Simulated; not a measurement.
# Be2Pd: one candidate structure, part 2 of 3

Aim: relax Be2Pd from this start, fluorite type (Fm-3m, No. 225), and see where it ends.

DFT r2SCAN, scalar-relativistic, plane waves, PAW. The steps go on from the part before.

## Step 3: A loose first relaxation

The input, input.yaml:

```yaml
crystal:
  lattice:
    - [0.0, 2.4327105857, 2.4327105857]
    - [2.4327105857, 0.0, 2.4327105857]
    - [2.4327105857, 2.4327105857, 0.0]
  atoms:
    - { symbol: Be, position: [0.25, 0.25, 0.25] }
    - { symbol: Be, position: [0.75, 0.75, 0.75] }
    - { symbol: Pd, position: [0.0, 0.0, 0.0] }
basis:
  ecutwfc: 500
kpoints:
  mp_grid: { grid: [6, 6, 6] }
hamiltonian:
  xc: r2scan
scf:
  occupations: { method: gaussian, width: 0.1 }
  lower_state_search: "off"
output:
  forces: true
  stress: true
  eigenvalues: true
relax:
  adjacent_minimum: "off"
  f_tol: 0.04
  max_steps: 70
  cell: { stress_tol: 0.4 }
```

Command:

```sh
dft run input.yaml --threads 1 --pin off --max-ram 2560MiB --backend cpu --events-out ev --progress --plain --runs-dir out
```

Output:

```text
Warning: RAYON_NUM_THREADS=1 ignored (pool sized by the plan → 1); use --threads N
Engine: dft, aarch64-unknown-linux-gnu
Pseudopotentials: kind: paw
Pseudopotential: Be, paw, valence charge 2, recommended cutoff 500 eV (meta_gga), Be.paw
Pseudopotential: Pd, paw, valence charge 18, recommended cutoff 500 eV (meta_gga), Pd.paw
Functional definition: r2SCAN
  parameter k0 = 0.174
  parameter k1 = 0.065
  parameter a1 = 4.9479
  exchange = r2scan_x(k0 = k0, k1 = k1, a1 = a1)
  correlation = r2scan_c
Crystal: 3 atoms, lattice volume = 28.794 Å³
Basis set: ecut = 500 eV, 725 PW (Γ), exchange–correlation on 108×108×108 points (64 copies of the dense FFT grid, shifted against one another)
Bands: 15, of which v1, the nominal top of the filled ones, is band 11 counted from 1 (10 counted from 0)
Symmetry: 48 space group operations
Space group: Fm-3m (ITA 225), of the structure as read, at distance tolerance 3.1e-5 Å
k-points: 16 of 216
Non-local potential: Be, projectors of the file, l = 0: 2, l = 1: 2, l = 2: 1
Non-local potential: Pd, projectors of the file, l = 0: 2, l = 1: 2, l = 2: 2, l = 3: 1
PAW form: soft (Blöchl's): semilocal exchange-correlation on the pseudo side does not see the compensation charge
PAW frozen core: Be, regenerated for the run's functional (the file was generated under x = pbe(κ = 0.804, μ = 0.2195149727645171), c = pbe(β = 0.06672455060314922))
PAW frozen core: Pd, regenerated for the run's functional (the file was generated under x = pbe(κ = 0.804, μ = 0.2195149727645171), c = pbe(β = 0.06672455060314922))
PAW one-centre angular grid: Be, 302 points (default); XC on 255 of its mesh's 2635 points in the sphere
PAW one-centre angular grid: Pd, 590 points (default); XC on 160 Gauss nodes
Initial density: superposition of atomic densities (neutral atoms: chi_scale 0, normalization atom), corrected by the library's trained network
Initial wavefunctions: pseudopotential atomic-orbital guess
Functional: x = r2scan, c = r2scan; τ floored in thin density (d = 2e-4 eV/Å³)
SCF iter   1: F=-7171.092180 eV  HF=-7171.031449 eV  |F-HF|=6.07e-2  |Δ(HF+E_count)|=         —  Δρ=9.27e-3  dr2=1.55e-2  dr2_τ=9.86e-2  ethr=1.77e-3  ⟨swp⟩=5.8  Hψ=1407  notcnv=0
preconditioner: auto → none  [insulator: Δε(μ)=0.204 eV  Ē_g=11.313 eV  σ=0.100 eV  W_gap=0.63  n_scr=14 (ndim 8)  ℏωp=25.9 eV  f_vac=0.000  D(μ)=1.34/eV (n_scr^D=14)  ε∞_Penn≈6.2]
SCF iter   2: F=-7171.096703 eV  HF=-7171.100749 eV  |F-HF|=4.05e-3  |Δ(HF+E_count)|=   6.93e-2  Δρ=6.13e-3  dr2=6.28e-3  dr2_τ=6.38e-4  ethr=7.05e-5  ⟨swp⟩=2.0  Hψ=602  notcnv=0  defer=6
SCF iter   3: F=-7171.099516 eV  HF=-7171.100108 eV  |F-HF|=5.93e-4  |Δ(HF+E_count)|=   6.41e-4  Δρ=2.72e-3  dr2=1.45e-3  dr2_τ=1.45e-4  ethr=2.85e-5  ⟨swp⟩=2.6  Hψ=455  notcnv=0  defer=6
SCF iter   4: F=-7171.100021 eV  HF=-7171.100081 eV  |F-HF|=5.97e-5  |Δ(HF+E_count)|=   2.77e-5  Δρ=1.11e-3  dr2=1.89e-4  dr2_τ=1.35e-5  ethr=6.61e-6  ⟨swp⟩=1.2  Hψ=302  notcnv=0  defer=6
SCF iter   5: F=-7171.100085 eV  HF=-7171.100085 eV  |F-HF|=5.88e-7  |Δ(HF+E_count)|=   4.61e-6  Δρ=3.17e-4  dr2=1.18e-5  dr2_τ=1.45e-6  ethr=8.60e-7  ⟨swp⟩=1.8  Hψ=362  notcnv=0  defer=6
SCF iter   6: F=-7171.100081 eV  HF=-7171.100080 eV  |F-HF|=3.07e-8  |Δ(HF+E_count)|=   4.80e-6  Δρ=4.38e-5  dr2=1.82e-7  dr2_τ=4.55e-8  ethr=5.36e-8  ⟨swp⟩=2.2  Hψ=333  notcnv=0  defer=6
SCF iter   7: F=-7171.100081 eV  HF=-7171.100081 eV  |F-HF|=7.59e-10  |Δ(HF+E_count)|=   8.21e-8  Δρ=4.21e-6  dr2=2.47e-9  dr2_τ=1.59e-10  ethr=4.55e-10  ⟨swp⟩=6.4  Hψ=1034  notcnv=0
SCF 1 converged in 7 iterations: F = -7171.100081 eV  dr2 = 2.47e-9
relax step   1: F+E_penalty+E_count = -7171.10008056 eV  Δ(F+E_penalty+E_count) = +0.000e0 eV  max|allowed force component| = 1.234e-17 eV/Å  Δτ_max = 0.0000 Å  P = +53.720 GPa  Ω = 28.794 Å³  (7 SCF iters, dr2 threshold 1.00e-7 eV, accepted)
Crystal: 3 atoms, lattice volume = 33.214 Å³
Basis set: ecut = 500 eV, 869 PW (Γ), exchange–correlation on 108×108×108 points (64 copies of the dense FFT grid, shifted against one another)
Initial density: handed on by an earlier stage of this run
Initial wavefunctions: those handed on with the density
iter 1 solved again at ethr=2.08e-3 eV; its pass at ethr=3.10e-3 eV (dr2=4.57e-1 eV) is discarded
SCF iter   1: F=-7171.712735 eV  HF=-7171.460105 eV  |F-HF|=2.53e-1  |Δ(HF+E_count)|=         —  Δρ=3.10e-2  dr2=4.60e-1  dr2_τ=4.79e-1  ethr=2.08e-3  ⟨swp⟩=1.0  Hψ=1869  notcnv=0
preconditioner: auto → Kerker (q_TF=auto, 2.547 Å⁻¹)  [metal: Δε(μ)=0.112 eV  Ē_g=10.151 eV  σ=0.100 eV  W_gap=0.48  n_scr=14 (ndim 8)  ℏωp=24.1 eV  f_vac=0.000  D(μ)=1.75/eV (n_scr^D=14)]
SCF iter   2: F=-7172.042797 eV  HF=-7172.048409 eV  |F-HF|=5.61e-3  |Δ(HF+E_count)|=   5.88e-1  Δρ=1.44e-2  dr2=3.58e-2  dr2_τ=1.26e-2  ethr=2.08e-3  ⟨swp⟩=2.3  Hψ=488  notcnv=0
preconditioner: auto → none  [insulator: Δε(μ)=0.186 eV  Ē_g=10.103 eV  σ=0.100 eV  W_gap=0.68  n_scr=14 (ndim 8)  ℏωp=24.1 eV  f_vac=0.000  D(μ)=1.66/eV (n_scr^D=14)  ε∞_Penn≈6.7]
SCF iter   3: F=-7172.046462 eV  HF=-7172.046163 eV  |F-HF|=2.99e-4  |Δ(HF+E_count)|=   2.25e-3  Δρ=6.09e-3  dr2=7.03e-3  dr2_τ=7.55e-4  ethr=1.63e-4  ⟨swp⟩=1.1  Hψ=434  notcnv=0
SCF iter   4: F=-7172.047072 eV  HF=-7172.047073 eV  |F-HF|=1.41e-6  |Δ(HF+E_count)|=   9.10e-4  Δρ=4.46e-4  dr2=2.00e-5  dr2_τ=5.38e-6  ethr=3.19e-5  ⟨swp⟩=2.9  Hψ=516  notcnv=0
SCF iter   5: F=-7172.047067 eV  HF=-7172.047077 eV  |F-HF|=9.43e-6  |Δ(HF+E_count)|=   3.97e-6  Δρ=2.32e-4  dr2=1.12e-5  dr2_τ=1.51e-6  ethr=9.10e-8  ⟨swp⟩=2.0  Hψ=410  notcnv=0
SCF iter   6: F=-7172.047073 eV  HF=-7172.047074 eV  |F-HF|=7.54e-7  |Δ(HF+E_count)|=   2.97e-6  Δρ=6.67e-5  dr2=9.60e-7  dr2_τ=4.12e-8  ethr=5.07e-8  ⟨swp⟩=2.1  Hψ=404  notcnv=0
SCF iter   7: F=-7172.047074 eV  HF=-7172.047074 eV  |F-HF|=2.32e-9  |Δ(HF+E_count)|=   2.16e-7  Δρ=5.28e-6  dr2=5.05e-9  dr2_τ=1.71e-10  ethr=1.36e-9  ⟨swp⟩=6.3  Hψ=1089  notcnv=0
SCF 2 converged in 7 iterations: F = -7172.047074 eV  dr2 = 5.05e-9
relax step   2: F+E_penalty+E_count = -7172.04707372 eV  Δ(F+E_penalty+E_count) = -9.470e-1 eV  max|allowed force component| = 5.089e-17 eV/Å  Δτ_max = 0.0000 Å  P = +18.849 GPa  Ω = 33.214 Å³  energy of the carried Pulay correction = -3.427e-3 eV  (7 SCF iters, dr2 threshold 3.00e-7 eV, accepted)
Crystal: 3 atoms, lattice volume = 36.210 Å³
Basis set: ecut = 500 eV, 941 PW (Γ), exchange–correlation on 108×108×108 points (64 copies of the dense FFT grid, shifted against one another)
iter 1 solved again at ethr=8.27e-4 eV; its pass at ethr=3.10e-3 eV (dr2=1.82e-1 eV) is discarded
SCF iter   1: F=-7172.125129 eV  HF=-7172.048231 eV  |F-HF|=7.69e-2  |Δ(HF+E_count)|=         —  Δρ=1.85e-2  dr2=1.84e-1  dr2_τ=1.58e-1  ethr=8.27e-4  ⟨swp⟩=1.0  Hψ=1718  notcnv=0
preconditioner: auto → none  [insulator: Δε(μ)=0.119 eV  Ē_g=9.479 eV  σ=0.100 eV  W_gap=0.54  n_scr=14 (ndim 8)  ℏωp=23.1 eV  f_vac=0.000  D(μ)=2.07/eV (n_scr^D=14)  ε∞_Penn≈6.9]
SCF iter   2: F=-7172.089945 eV  HF=-7172.310914 eV  |F-HF|=2.21e-1  |Δ(HF+E_count)|=   2.63e-1  Δρ=2.56e-2  dr2=2.47e-1  dr2_τ=2.35e-2  ethr=8.27e-4  ⟨swp⟩=2.1  Hψ=529  notcnv=0
SCF iter   3: F=-7172.255479 eV  HF=-7172.259384 eV  |F-HF|=3.91e-3  |Δ(HF+E_count)|=   5.15e-2  Δρ=6.13e-3  dr2=7.85e-3  dr2_τ=4.18e-4  ethr=8.27e-4  ⟨swp⟩=2.7  Hψ=552  notcnv=0  defer=6
SCF iter   4: F=-7172.256704 eV  HF=-7172.259360 eV  |F-HF|=2.66e-3  |Δ(HF+E_count)|=   2.41e-5  Δρ=4.20e-3  dr2=3.97e-3  dr2_τ=9.56e-5  ethr=3.57e-5  ⟨swp⟩=2.0  Hψ=526  notcnv=0  defer=6
SCF iter   5: F=-7172.258335 eV  HF=-7172.258703 eV  |F-HF|=3.68e-4  |Δ(HF+E_count)|=   6.57e-4  Δρ=1.61e-3  dr2=5.87e-4  dr2_τ=2.72e-5  ethr=1.80e-5  ⟨swp⟩=2.0  Hψ=453  notcnv=0  defer=6
SCF iter   6: F=-7172.258601 eV  HF=-7172.258615 eV  |F-HF|=1.37e-5  |Δ(HF+E_count)|=   8.77e-5  Δρ=3.55e-4  dr2=2.71e-5  dr2_τ=1.10e-6  ethr=2.67e-6  ⟨swp⟩=2.1  Hψ=473  notcnv=0  defer=6
SCF iter   7: F=-7172.258609 eV  HF=-7172.258609 eV  |F-HF|=2.94e-7  |Δ(HF+E_count)|=   5.62e-6  Δρ=5.40e-5  dr2=6.20e-7  dr2_τ=2.29e-8  ethr=1.23e-7  ⟨swp⟩=2.1  Hψ=411  notcnv=0  defer=6
SCF iter   8: F=-7172.258609 eV  HF=-7172.258609 eV  |F-HF|=1.28e-9  |Δ(HF+E_count)|=   5.52e-8  Δρ=3.44e-6  dr2=2.59e-9  dr2_τ=9.72e-11  ethr=1.36e-9  ⟨swp⟩=6.1  Hψ=1087  notcnv=0
SCF 3 converged in 8 iterations: F = -7172.258609 eV  dr2 = 2.59e-9
relax step   3: F+E_penalty+E_count = -7172.25860942 eV  Δ(F+E_penalty+E_count) = -2.115e-1 eV  max|allowed force component| = 1.480e-16 eV/Å  Δτ_max = 0.0000 Å  P = +4.945 GPa  Ω = 36.210 Å³  energy of the carried Pulay correction = -5.487e-3 eV  (8 SCF iters, dr2 threshold 3.00e-7 eV, accepted)
Crystal: 3 atoms, lattice volume = 37.827 Å³
iter 1 solved again at ethr=2.16e-4 eV; its pass at ethr=3.10e-3 eV (dr2=4.75e-2 eV) is discarded
SCF iter   1: F=-7172.244510 eV  HF=-7172.227281 eV  |F-HF|=1.72e-2  |Δ(HF+E_count)|=         —  Δρ=9.15e-3  dr2=4.80e-2  dr2_τ=3.82e-2  ethr=2.16e-4  ⟨swp⟩=1.0  Hψ=1698  notcnv=0
preconditioner: auto → none  [insulator: Δε(μ)=0.124 eV  Ē_g=9.139 eV  σ=0.100 eV  W_gap=0.57  n_scr=14 (ndim 8)  ℏωp=22.6 eV  f_vac=0.000  D(μ)=2.18/eV (n_scr^D=14)  ε∞_Penn≈7.1]
SCF iter   2: F=-7172.233528 eV  HF=-7172.292861 eV  |F-HF|=5.93e-2  |Δ(HF+E_count)|=   6.56e-2  Δρ=1.28e-2  dr2=6.62e-2  dr2_τ=6.18e-3  ethr=2.16e-4  ⟨swp⟩=2.0  Hψ=527  notcnv=0
SCF iter   3: F=-7172.278005 eV  HF=-7172.279225 eV  |F-HF|=1.22e-3  |Δ(HF+E_count)|=   1.36e-2  Δρ=3.07e-3  dr2=2.16e-3  dr2_τ=1.08e-4  ethr=2.16e-4  ⟨swp⟩=2.5  Hψ=518  notcnv=0
SCF iter   4: F=-7172.278631 eV  HF=-7172.279109 eV  |F-HF|=4.78e-4  |Δ(HF+E_count)|=   1.16e-4  Δρ=1.74e-3  dr2=7.25e-4  dr2_τ=1.68e-5  ethr=9.81e-6  ⟨swp⟩=2.0  Hψ=480  notcnv=0  defer=2
SCF iter   5: F=-7172.278941 eV  HF=-7172.278992 eV  |F-HF|=5.16e-5  |Δ(HF+E_count)|=   1.17e-4  Δρ=5.95e-4  dr2=8.44e-5  dr2_τ=4.00e-6  ethr=3.30e-6  ⟨swp⟩=2.0  Hψ=453  notcnv=0  defer=2
SCF iter   6: F=-7172.278976 eV  HF=-7172.278978 eV  |F-HF|=1.27e-6  |Δ(HF+E_count)|=   1.48e-5  Δρ=1.11e-4  dr2=2.76e-6  dr2_τ=1.23e-7  ethr=3.84e-7  ⟨swp⟩=2.5  Hψ=416  notcnv=0  defer=1
SCF iter   7: F=-7172.278977 eV  HF=-7172.278977 eV  |F-HF|=2.54e-8  |Δ(HF+E_count)|=   2.10e-7  Δρ=1.63e-5  dr2=5.87e-8  dr2_τ=2.27e-9  ethr=1.36e-9  ⟨swp⟩=4.3  Hψ=1093  notcnv=0
SCF 4 converged in 7 iterations: F = -7172.278977 eV  dr2 = 5.87e-8
relax step   4: F+E_penalty+E_count = -7172.27897738 eV  Δ(F+E_penalty+E_count) = -2.037e-2 eV  max|allowed force component| = 1.342e-16 eV/Å  Δτ_max = 0.0000 Å  P = -0.507 GPa  Ω = 37.827 Å³  energy of the carried Pulay correction = -6.523e-3 eV  (7 SCF iters, dr2 threshold 3.00e-7 eV, accepted)
Crystal: 3 atoms, lattice volume = 37.662 Å³
iter 1 solved again at ethr=1.89e-6 eV; its pass at ethr=3.10e-3 eV (dr2=4.16e-4 eV) is discarded
SCF iter   1: F=-7172.279033 eV  HF=-7172.278863 eV  |F-HF|=1.69e-4  |Δ(HF+E_count)|=         —  Δρ=8.78e-4  dr2=4.49e-4  dr2_τ=3.72e-4  ethr=1.89e-6  ⟨swp⟩=2.1  Hψ=1620  notcnv=0
preconditioner: auto → none  [insulator: Δε(μ)=0.118 eV  Ē_g=9.136 eV  σ=0.100 eV  W_gap=0.51  n_scr=14 (ndim 8)  ℏωp=22.6 eV  f_vac=0.000  D(μ)=2.02/eV (n_scr^D=14)  ε∞_Penn≈7.1]
SCF iter   2: F=-7172.278954 eV  HF=-7172.279469 eV  |F-HF|=5.15e-4  |Δ(HF+E_count)|=   6.05e-4  Δρ=1.20e-3  dr2=5.75e-4  dr2_τ=5.48e-5  ethr=1.89e-6  ⟨swp⟩=2.0  Hψ=463  notcnv=0
SCF iter   3: F=-7172.279338 eV  HF=-7172.279344 eV  |F-HF|=5.70e-6  |Δ(HF+E_count)|=   1.25e-4  Δρ=2.56e-4  dr2=1.38e-5  dr2_τ=8.40e-7  ethr=1.89e-6  ⟨swp⟩=2.3  Hψ=408  notcnv=0
SCF iter   4: F=-7172.279342 eV  HF=-7172.279345 eV  |F-HF|=2.36e-6  |Δ(HF+E_count)|=   6.86e-7  Δρ=1.16e-4  dr2=3.39e-6  dr2_τ=8.94e-8  ethr=6.29e-8  ⟨swp⟩=2.0  Hψ=416  notcnv=0
SCF iter   5: F=-7172.279344 eV  HF=-7172.279344 eV  |F-HF|=1.72e-7  |Δ(HF+E_count)|=   4.89e-7  Δρ=3.31e-5  dr2=2.70e-7  dr2_τ=1.34e-8  ethr=1.36e-9  ⟨swp⟩=3.0  Hψ=987  notcnv=0
SCF 5 converged in 5 iterations: F = -7172.279344 eV  dr2 = 2.70e-7
relax step   5: F+E_penalty+E_count = -7172.27934415 eV  Δ(F+E_penalty+E_count) = -3.668e-4 eV  max|allowed force component| = 1.750e-16 eV/Å  Δτ_max = 0.0000 Å  P = -0.002 GPa  Ω = 37.662 Å³  energy of the carried Pulay correction = -6.419e-3 eV  (5 SCF iters, dr2 threshold 3.00e-7 eV, accepted)
Basis set: ecut = 500 eV, 941 PW (Γ), exchange–correlation on 120×120×120 points (64 copies of the dense FFT grid, shifted against one another)
Initial wavefunctions: pseudopotential atomic-orbital guess (no wavefunctions were taken with the density)
iter 1 solved again at ethr=3.02e-7 eV; its pass at ethr=3.10e-3 eV (dr2=6.63e-5 eV) is discarded
SCF iter   1: F=-7172.287583 eV  HF=-7172.287290 eV  |F-HF|=2.93e-4  |Δ(HF+E_count)|=         —  Δρ=1.09e-3  dr2=6.58e-5  dr2_τ=3.32e-4  ethr=3.02e-7  ⟨swp⟩=2.8  Hψ=2012  notcnv=0
preconditioner: auto → none  [insulator: Δε(μ)=0.119 eV  Ē_g=9.139 eV  σ=0.100 eV  W_gap=0.52  n_scr=14 (ndim 8)  ℏωp=22.6 eV  f_vac=0.000  D(μ)=2.03/eV (n_scr^D=14)  ε∞_Penn≈7.1]
SCF iter   2: F=-7172.287591 eV  HF=-7172.287525 eV  |F-HF|=6.61e-5  |Δ(HF+E_count)|=   2.35e-4  Δρ=5.35e-4  dr2=3.10e-5  dr2_τ=1.70e-5  ethr=2.99e-7  ⟨swp⟩=2.0  Hψ=477  notcnv=0
SCF iter   3: F=-7172.287557 eV  HF=-7172.287607 eV  |F-HF|=5.02e-5  |Δ(HF+E_count)|=   8.21e-5  Δρ=3.93e-4  dr2=6.36e-5  dr2_τ=5.44e-6  ethr=1.41e-7  ⟨swp⟩=2.0  Hψ=416  notcnv=0
SCF iter   4: F=-7172.287599 eV  HF=-7172.287599 eV  |F-HF|=6.20e-7  |Δ(HF+E_count)|=   8.56e-6  Δρ=4.37e-5  dr2=1.78e-7  dr2_τ=1.52e-7  ethr=1.41e-7  ⟨swp⟩=2.5  Hψ=451  notcnv=0
SCF iter   5: F=-7172.287607 eV  HF=-7172.287607 eV  |F-HF|=6.90e-9  |Δ(HF+E_count)|=   8.10e-6  Δρ=5.73e-6  dr2=1.27e-8  dr2_τ=8.05e-9  ethr=8.11e-10  ⟨swp⟩=2.1  Hψ=385  notcnv=0
SCF iter   6: F=-7172.287607 eV  HF=-7172.287607 eV  |F-HF|=1.26e-10  |Δ(HF+E_count)|=   1.17e-9  Δρ=1.14e-6  dr2=2.85e-10  dr2_τ=7.75e-11  ethr=8.73e-12  ⟨swp⟩=4.4  Hψ=790  notcnv=0
SCF 6 converged in 6 iterations: F = -7172.287607 eV  dr2 = 2.85e-10
relax step   6: F+E_penalty+E_count = -7172.28760662 eV  Δ(F+E_penalty+E_count) = -8.262e-3 eV  max|allowed force component| = 1.827e-16 eV/Å  Δτ_max = 0.0000 Å  P = +0.004 GPa  Ω = 37.662 Å³  stress off target by 3.78e-3 GPa  SCF on the basis re-selected at this cell (its energy is not comparable with the rows above)  (6 SCF iters)
basis re-selected at this cell: Δ(F+E_penalty+E_count) = -8.262e-3 eV, ΔP = +0.006 GPa vs the last step (what re-selecting the basis moved, of the pressure what is left beyond the Pulay correction that the steps carried, after the strain that the cell walked since its last selection, with what the two solves' SCF thresholds leave and, on support functions, any second-order correction that the steps lacked; it is no measure of the basis error at this ecutwfc). The dense FFT grid was sized anew with the basis: this SCF ran on 30×30×30 points, the steps before it on 27×27×27, so part of this shift can come from that change (see relax.cell in the input reference). This SCF's stress stands 3.78e-3 GPa from its target on what of the cell is left free (relax.cell.stress_tol is 4.00e-1 GPa) and its largest allowed force component is 1.83e-16 eV/Å (relax.f_tol is 4.00e-2 eV/Å): within both
SCF converged after 6 iterations
Free energy (F): -7172.287607 eV
Harris-Foulkes:  -7172.287607 eV  (|F-HF|=1.26e-10)
Internal energy: -7172.277439 eV  (E = F + TS)
E sigma→0 (E₀):  -7172.282523 eV
Entropy (-TS):   -0.010167 eV (-3.389 meV/atom)
Fermi energy:    10.733826 eV
--- Per-component energies (eV) ---
  E_band       = -315.294520
  E_kinetic    = 553.529325
  E_local      = -2776.689423  (includes V_loc(G=0)·N_el)
  E_nonlocal   = 223.550805
  E_hartree    = 1146.185325
  E_xc         = -197.379346
  E_vxc        = -278.111367  (∫ρ·V_xc dr)
  E_paw        = -3893.280030  (= ΣΔE_a)
  E_vpaw       = -350.141920  (= ΣTr[D̂ρ^β])
  E_aug_tail   = 0.000098  (compensation charges beyond the density's cutoff)
  E_vtau       = 20.198165  (kinetic-family band-sum trace: ∫τ·v_τ [+ j·A + Jᵃ·Aᵃ] dr)
  E_ewald      = -2227.718052
  E_core_change = -0.476141  (= ΣΔE_core)
  E_smearing   = -0.010167  (= −TS)
  E_closure    = -0.000000  (closes the sum)
  Σ components = -7172.287607   (vs F -7172.287607, Δ=0.00e0)
--- Forces (eV/Å), atoms counted from 1 ---
  atom   1  Be    -0.00000000     0.00000000     0.00000000
  atom   2  Be    -0.00000000    -0.00000000    -0.00000000
  atom   3  Pd    -0.00000000     0.00000000    -0.00000000
  max |Σ_I F_I| component: 4.16e-17 eV/Å
--- Stress (GPa, compression-positive) ---
        0.003779       0.000000       0.000000
        0.000000       0.003779       0.000000
        0.000000       0.000000       0.003779
  P = ⅓ Tr σ = 0.0038 GPa (0.038 kbar)
--- Band table (eV; the first three rows and the last of 16) ---
  k-point 0: bands = ["-77.1142", "-42.0022", "-42.0022", "-42.0022", "1.7053", "5.4199", "5.4199", "5.4199", "7.0496", "7.0496", "17.6967", "17.6967", "17.6967", "18.9581", "18.9581"]
  k-point 1: bands = ["-77.1141", "-42.0052", "-42.0028", "-42.0028", "2.1398", "5.3822", "5.5741", "5.5741", "7.0047", "7.0047", "14.1730", "16.3718", "16.3718", "18.6194", "18.6194"]
  k-point 2: bands = ["-77.1138", "-42.0112", "-42.0039", "-42.0039", "3.2710", "5.4416", "5.7972", "5.7972", "7.0929", "7.0929", "10.3195", "14.6816", "14.6816", "18.1069", "18.1069"]
  k-point 15: bands = ["-77.1136", "-42.0120", "-42.0091", "-42.0077", "5.2096", "5.3136", "5.9443", "6.8353", "6.9873", "8.5076", "8.5210", "9.7923", "10.7177", "18.0821", "19.8568"]
--- Relaxed structure (5 steps of the walk, 5 accepted, 1 SCFs on fresh bases) ---
  F+E_penalty+E_count = -7172.28760662 eV   max|allowed force component| = 1.827e-16 eV/Å   (the final SCF, on the basis selected at the relaxed cell)
  cell:  # Å, volume = 37.6624 Å³
    - [4.458450780430556e-34, 2.660475431460503, 2.660475431460503]
    - [2.660475431460503, -1.6687343659379972e-33, 2.660475431460503]
    - [2.660475431460503, 2.660475431460503, 1.0955049870725517e-33]
  atoms:
    - { symbol: Be, position: [0.24999999999999997, 0.24999999999999997, 0.24999999999999997] }
    - { symbol: Be, position: [0.7499999999999999, 0.7499999999999999, 0.7499999999999999] }
    - { symbol: Pd, position: [-5.877129412112414e-34, 7.446746294393138e-34, 7.419257382269132e-34] }
```

Wall time 14 s (1 thread of Arm Neoverse V1, shared host); peak memory 0.4 GiB.

Relaxation path:

| step | E - E(step 1) (eV/cell) | largest force component (eV/Å) | pressure (GPa) | volume (Å³) |
| --- | --- | --- | --- | --- |
| 1 | 0.0000 | 0.0000 | 53.72 | 28.79 |
| 2 | -0.9470 | 0.0000 | 18.85 | 33.21 |
| 3 | -1.1585 | 0.0000 | 4.95 | 36.21 |
| 4 | -1.1789 | 0.0000 | -0.51 | 37.83 |
| 5 | -1.1793 | 0.0000 | 0.00 | 37.66 |
| 6 | -1.1875 | 0.0000 | 0.00 | 37.66 |

Step 1 is the start. Step 6 repeats the geometry before it on a plane-wave basis chosen anew for that cell, so its energy need not be comparable with the rows above.

Lengths and angles in the start's conventional setting:

|  | before | after | change |
| --- | --- | --- | --- |
| a (Å) | 4.865 | 5.321 | +9.4 % |
| b (Å) | 4.865 | 5.321 | +9.4 % |
| c (Å) | 4.865 | 5.321 | +9.4 % |
| volume (Å³/atom) | 9.60 | 12.55 | +30.8 % |
| shortest distance (Å) | 2.107 | 2.304 | +9.4 % |
| space group (0.01 Å) | Fm-3m | Fm-3m | same |

The run keeps the 48 symmetry operations of the start, so it could not have lowered the symmetry.

(Continued in part 3 of 3.)
